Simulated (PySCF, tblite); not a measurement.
**C₄H₇FGeO₂: geometry, infrared bands and NMR shifts**

Wanted: the infrared bands and NMR shifts of C₄H₇FGeO₂ (`CCC1=C[O][Ge@H]([F])[O]1`), by calculation.

Programs: tblite 0.8.0 and PySCF 2.14.0, with density-fitted response routines of our own. Each step states its level of theory. These are calculated values for one molecule in the gas phase, unless marked as measured. Atoms count from 0, in the outputs and in this text.

**1. Starting geometry**

15 atoms, charge 0, multiplicity 1; geometry from: force field or distance geometry start.

Bonds of the start (Å): C0–C1 1.51, C1–C2 1.51, C2–C3 1.33, C3–O4 1.39, O4–Ge5 1.80, Ge5–F6 1.76, Ge5–O7 1.78, O7–C2 1.40, C0–H8 1.11, C0–H9 1.11, C0–H10 1.12, C1–H11 1.12, C1–H12 1.09, C3–H13 1.09, Ge5–H14 1.54.

**2. Geometry optimisation with GFN2-xTB**

Job settings and geometry (Å):

```
{"job": {"kind": "relax", "xc": "GFN2-xTB", "basis": "xTB"}, "charge": 0, "multiplicity": 1}
C     -2.158200     0.423900     0.261000
C     -1.269000    -0.706900    -0.209600
C      0.186900    -0.362300     0.008700
C      0.833400    -0.596100     1.144300
O      2.165100    -0.193800     1.194000
Ge     2.571600     0.573800    -0.383700
F      2.880900     2.295300    -0.184700
O      0.922500     0.287600    -0.985400
H     -2.015800     0.615700     1.347600
H     -1.945600     1.352200    -0.304100
H     -3.231800     0.150500     0.087800
H     -1.521200    -1.641000     0.362000
H     -1.446900    -0.902900    -1.269400
H      0.372600    -1.086600     1.999900
H      3.651300    -0.201300    -1.169500
```

Command:

```console
$ OMP_NUM_THREADS=1 python probes_run.py task.json out
```

One launch serves the whole session: the jobs run in the order shown.

The program printed:

```text
step      E/eV     max force
  0    -734.27523    1.147
  1    -734.34030    0.608
  2    -734.37723    0.512
  3    -734.39981    0.421
  4    -734.41964    0.321
  5    -734.43133    0.306
  6    -734.44040    0.316
  7    -734.44513    0.160
  8    -734.44814    0.150
  9    -734.45189    0.208
 10    -734.45640    0.274
 11    -734.46034    0.190
 12    -734.46258    0.115
 13    -734.46377    0.088
 14    -734.46486    0.116
 15    -734.46602    0.104
 16    -734.46694    0.072
 17    -734.46751    0.054
 18    -734.46790    0.052
 19    -734.46833    0.056
 20    -734.46888    0.081
 21    -734.46951    0.090
 22    -734.47008    0.072
 23    -734.47051    0.046
 24    -734.47082    0.050
 25    -734.47107    0.048
 26    -734.47127    0.041
 27    -734.47145    0.033
 28    -734.47163    0.033
 29    -734.47182    0.040
 30    -734.47201    0.049
 31    -734.47221    0.049
 32    -734.47239    0.030
 33    -734.47255    0.032
 34    -734.47269    0.033
 35    -734.47282    0.033
 36    -734.47299    0.034
 37    -734.47319    0.047
 38    -734.47348    0.065
 39    -734.47385    0.070
 40    -734.47429    0.056
 41    -734.47471    0.049
 42    -734.47501    0.049
 43    -734.47521    0.040
 44    -734.47533    0.026
 45    -734.47541    0.021
 46    -734.47545    0.019
 47    -734.47549    0.022
 48    -734.47555    0.026
 49    -734.47564    0.026
 50    -734.47575    0.029
 51    -734.47586    0.026
 52    -734.47595    0.025
 53    -734.47603    0.022
 54    -734.47611    0.021
 55    -734.47616    0.021
 56    -734.47621    0.023
 57    -734.47625    0.025
 58    -734.47632    0.024
 59    -734.47641    0.027
 60    -734.47649    0.018
 61    -734.47655    0.016
 62    -734.47659    0.016
 63    -734.47664    0.016
 64    -734.47669    0.018
 65    -734.47675    0.019
 66    -734.47682    0.022
 67    -734.47690    0.026
 68    -734.47703    0.032
 69    -734.47723    0.041
 70    -734.47753    0.046
 71    -734.47793    0.050
 72    -734.47845    0.072
 73    -734.47903    0.070
 74    -734.47953    0.053
 75    -734.47988    0.048
 76    -734.48015    0.042
 77    -734.48045    0.052
 78    -734.48077    0.060
 79    -734.48079    0.056
 80    -734.48111    0.033
 81    -734.48119    0.019
 82    -734.48126    0.018
 83    -734.48132    0.020
 84    -734.48137    0.018
 85    -734.48140    0.012
 86    -734.48142    0.011
 87    -734.48144    0.011
 88    -734.48146    0.012
 89    -734.48147    0.008
```

Along the way: (not every step is listed)

| step | energy from step 0 (eV) | largest force (eV/Å) |
| --- | --- | --- |
| 0 | 0.0000 | 1.1465 |
| 1 | -0.0651 | 0.6078 |
| 2 | -0.1020 | 0.5121 |
| 3 | -0.1246 | 0.4214 |
| 4 | -0.1444 | 0.3212 |
| 5 | -0.1561 | 0.3057 |
| 6 | -0.1652 | 0.3162 |
| 7 | -0.1699 | 0.1602 |
| 8 | -0.1729 | 0.1503 |
| 15 | -0.1908 | 0.1039 |
| 22 | -0.1949 | 0.0717 |
| 29 | -0.1966 | 0.0399 |
| 36 | -0.1978 | 0.0342 |
| 43 | -0.2000 | 0.0399 |
| 50 | -0.2005 | 0.0295 |
| 57 | -0.2010 | 0.0255 |
| 64 | -0.2015 | 0.0184 |
| 71 | -0.2027 | 0.0505 |
| 78 | -0.2055 | 0.0602 |
| 84 | -0.2061 | 0.0177 |
| 85 | -0.2062 | 0.0118 |
| 86 | -0.2062 | 0.0110 |
| 87 | -0.2062 | 0.0114 |
| 88 | -0.2062 | 0.0122 |
| 89 | -0.2062 | 0.0081 |

Close pairs (by a distance rule), those that changed most:

```csv
bond,before (Å),after (Å),change (Å)
Ge5–H14,1.544,1.487,-0.057
C0–H10,1.121,1.087,-0.034
C1–H11,1.124,1.090,-0.033
O4–Ge5,1.801,1.770,-0.031
C0–H8,1.113,1.087,-0.025
C1–C2,1.512,1.491,-0.021
C0–H9,1.107,1.087,-0.020
Ge5–F6,1.760,1.744,-0.017
```

The next job starts from the end point, and lists it.

**3. Infrared spectrum with GFN2-xTB**

Job settings and geometry (Å):

```
{"job": {"kind": "ir", "xc": "GFN2-xTB", "basis": "xTB"}, "charge": 0, "multiplicity": 1}
C     -2.124181     0.524589     0.132825
C     -1.295969    -0.739379    -0.106846
C      0.154477    -0.472932     0.109860
C      0.910454    -0.787914     1.154188
O      2.234394    -0.364680     1.122003
Ge     2.457048     0.560236    -0.370475
F      2.671935     2.256419    -0.027568
O      0.799927     0.248858    -0.893461
H     -2.009160     0.860844     1.160224
H     -1.792584     1.318490    -0.531304
H     -3.176016     0.326466    -0.056523
H     -1.610931    -1.530653     0.574025
H     -1.440785    -1.075886    -1.135162
H      0.625279    -1.331096     2.034766
H      3.591697     0.214627    -1.267636
```

The program printed:

```text
mode    cm-1     km/mol
  1      46.6      0.52
  2      73.0      3.43
  3     133.9      6.19
  4     156.4      7.61
  5     190.6      1.97
  6     237.6     25.59
  7     297.8     15.09
  8     352.5     32.39
  9     377.4     23.22
 10     462.4     45.65
 11     472.5    114.64
 12     480.5     44.00
 13     569.7     10.07
 14     599.1      6.14
 15     608.3     72.78
 16     671.1     38.64
 17     729.7      7.97
 18     811.7      1.42
 19     899.5    142.45
 20     995.4     26.90
 21    1027.6    107.30
 22    1077.5     40.63
 23    1081.3      8.64
 24    1171.6     45.25
 25    1214.1     71.97
 26    1247.3     23.58
 27    1316.9      8.84
 28    1403.1      2.13
 29    1455.0      2.10
 30    1491.4      4.52
 31    1498.0      5.72
 32    1705.7     50.42
 33    2015.9    176.61
 34    2982.1     17.20
 35    2997.3     23.09
 36    3042.8     39.75
 37    3045.2     29.94
 38    3049.7     19.07
 39    3141.8     10.09
```

The strongest bands and the atoms that carry them (share of the mass-weighted mode):

```
cm⁻¹  km/mol                                atoms
 462    45.6          H14 57 %, Ge5 14 %, O4 11 %
 472   114.6          F6 57 %, Ge5 19 %, H14 15 %
 608    72.8           H14 36 %, O7 29 %, O4 27 %
 900   142.4                     O7 41 %, C3 22 %
1028   107.3  C3 28 %, O4 17 %, H10 13 %, C0 12 %
1214    72.0                    C2 40 %, H12 22 %
1706    50.4                     C2 55 %, C3 40 %
2016   176.6                             H14 99 %
```

**4. Nuclear shieldings: PBE0/pcSseg-1**

Settings changed since step 3:

```diff
@@ -1,2 +1,2 @@
-{"job": {"kind": "ir", "xc": "GFN2-xTB", "basis": "xTB"}, "charge": 0, "multiplicity": 1}
+{"job": {"kind": "nmr", "xc": "PBE0", "basis": "pcSseg-1"}, "charge": 0, "multiplicity": 1}
 C     -2.124181     0.524589     0.132825
```

Level: GIAO PBE0/pcSseg-1 NMR shielding, non-relativistic, gas phase.

The program printed:

```text
coarse grid: 61104 points
cycle   1  E = -2482.7891113985  dE =  5.483e-01  |g| = 1.351e+00  |ddm| = 3.748e+00
cycle   2  E = -2482.4303575853  dE =  3.588e-01  |g| = 1.999e+00  |ddm| = 2.078e+00
cycle   3  E = -2483.0166211114  dE = -5.863e-01  |g| = 1.961e-01  |ddm| = 1.423e+00
cycle   4  E = -2483.0222408026  dE = -5.620e-03  |g| = 7.535e-02  |ddm| = 1.528e-01
cycle   5  E = -2483.0230354550  dE = -7.947e-04  |g| = 1.401e-02  |ddm| = 5.896e-02
cycle   6  E = -2483.0230616163  dE = -2.616e-05  |g| = 7.163e-03  |ddm| = 1.304e-02
cycle   7  E = -2483.0230698262  dE = -8.210e-06  |g| = 1.118e-03  |ddm| = 4.919e-03
final grid: 129496 points
cycle   8  E = -2483.0230159547  dE =  4.837e-07  |g| = 1.978e-03  |ddm| = 2.577e-03
cycle   9  E = -2483.0230135627  dE =  2.392e-06  |g| = 3.976e-03  |ddm| = 4.501e-03
cycle  10  E = -2483.0230167124  dE = -3.150e-06  |g| = 2.709e-04  |ddm| = 3.081e-03
cycle  11  E = -2483.0230167273  dE = -1.486e-08  |g| = 5.020e-05  |ddm| = 2.301e-04
cycle  12  E = -2483.0230167277  dE = -4.165e-10  |g| = 9.567e-06  |ddm| = 3.741e-05
converged SCF energy = -2483.0230167277

GIAO shielding tensors (ppm)
atom      isotropic    diamagn.    paramagn.     s11        s22        s33       span
  0 C      169.466     246.987     -77.521    152.402    169.319    186.676     34.273
  1 C      160.137     245.651     -85.514    148.449    158.634    173.329     24.880
  2 C       33.262     255.640    -222.377    -53.110     54.234     98.664    151.774
  3 C       53.742     253.094    -199.351    -24.007     80.679    104.555    128.562
  4 O      197.749     402.381    -204.632    123.625    202.533    267.089    143.463
  5 Ge    1299.738    2756.661   -1456.924   1266.488   1279.604   1353.121     86.633
  6 F      305.186     477.011    -171.824    221.797    303.186    390.576    168.778
  7 O      186.329     403.316    -216.987    115.700    183.285    260.001    144.301
  8 H       30.787      30.042       0.745     26.835     29.287     36.238      9.403
  9 H       29.989      30.270      -0.281     25.093     30.179     34.696      9.603
 10 H       30.520      28.176       2.344     26.062     27.362     38.136     12.074
 11 H       29.527      30.346      -0.819     24.673     28.703     35.204     10.531
 12 H       29.229      29.664      -0.435     24.808     28.212     34.667      9.858
 13 H       24.908      32.225      -7.318     21.931     25.362     27.429      5.498
 14 H       25.345      26.826      -1.481     18.253     19.405     38.377     20.125
```

Wall time 54 s (1 thread of Arm Neoverse N1, shared host); peak memory 0.99 GiB.

Shifts follow as δ = σ(reference) − σ, with reference shieldings (ppm) from runs at the same level and on the same kind of geometry: 1H TMS 31.72, 13C TMS 186.9, 19F CFCl3 170.9, 17O H2O 336.1, 73Ge GeMe4 1331. The references are single molecules in the gas phase, so shifts against H2O, NH3, PH3, H3PO4 or CFCl3 are not on the usual liquid scales and can be off by tens of ppm. Atoms listed in one row are averaged.

| atoms | environment | σ (ppm) | δ (ppm) |
| --- | --- | --- | --- |
| C2 | alkene carbon bearing oxygen | 33.3 | 153.7 |
| C3 | alkene carbon bearing oxygen | 53.7 | 133.2 |
| C1 | allylic sp3 CH2 | 160.1 | 26.8 |
| C0 | methyl carbon | 169.5 | 17.5 |
| H13 | hydrogen on an alkene carbon bearing oxygen | 24.91 | 6.81 |
| H14 | hydrogen on a germanium bonded to F, 2 O, in a 5-membered ring | 25.34 | 6.37 |
| H12 | hydrogen on an allylic sp3 CH2 | 29.23 | 2.49 |
| H11 | hydrogen on an allylic sp3 CH2 | 29.53 | 2.19 |
| H8, H9, H10 | hydrogen on a methyl carbon | 30.43 | 1.29 |
| O7 | oxygen bonded to C, Ge, in a 5-membered ring | 186.3 | 149.8 |
| O4 | oxygen bonded to C, Ge, in a 5-membered ring | 197.7 | 138.3 |
| Ge5 | germanium bonded to F, 2 O, H, in a 5-membered ring | 1300 | 31 |
| F6 | fluorine bonded to Ge | 305.2 | -134.2 |

The run also stored atomic charges by several schemes (e):

```csv
atoms,Mulliken,IAO,Hirshfeld,ESP fit
C0,-0.27,-0.42,-0.12,-0.03
C1,-0.16,-0.26,-0.07,0.05
C2,0.05,0.14,0.04,-0.03
C3,0.18,-0.05,-0.03,-0.10
O4,-0.66,-0.57,-0.23,-0.41
Ge5,1.30,1.42,0.62,1.00
F6,-0.48,-0.52,-0.25,-0.35
O7,-0.67,-0.57,-0.22,-0.38
```

Mayer bond orders: C0–C1 1.04, C1–C2 1.05, C2–C3 1.78, C3–O4 0.90, O4–Ge5 0.86, Ge5–F6 0.84, Ge5–O7 0.85, O7–C2 0.89.

Ring of atoms C2, C3, O4, Ge5, O7: NICS(0) -7.0, NICS(1) -3.5, NICS(1)zz -6.0 ppm (means of both faces).

**5. What came out**

| quantity | value |
| --- | --- |
| strongest single infrared mode (GFN2-xTB) | 2016 cm⁻¹, 177 km/mol |
| zero-point energy (GFN2-xTB) | 64.5 kcal/mol |
| 13C shifts against TMS (PBE0/pcSseg-1) | 153.7, 133.2, 26.8, 17.5 ppm |
| 1H shifts against TMS (PBE0/pcSseg-1, means over atoms taken as alike) | 6.81, 6.37, 2.49, 2.19, 1.29 ppm |
| 17O shifts against H2O (PBE0/pcSseg-1) | 149.8, 138.3 ppm |
| 73Ge shifts against GeMe4 (PBE0/pcSseg-1) | 31 ppm |
| 19F shifts against CFCl3 (PBE0/pcSseg-1) | -134.2 ppm |

The optimisation took 89 steps and gained 0.206 eV; among the close pairs (by a distance rule), Ge5–H14 changed most, from 1.544 to 1.487 Å. All 39 modes are real, so the xTB geometry is a minimum. The strongest single mode, at 2016 cm⁻¹, moves mainly H14. GFN2-xTB is a fitted tight-binding method: band positions and strengths are rough. Its intensities can rank the bands wrongly. H13 (hydrogen on an alkene carbon bearing oxygen) lies farthest downfield among hydrogen, at 6.81 ppm; olefinic region. At PBE0/pcSseg-1: Shielding is most anisotropic at F6 (span 169 ppm, paramagnetic term -172 ppm). Spin-orbit coupling is left out, which matters for shieldings and couplings at and beside the heavy atoms.
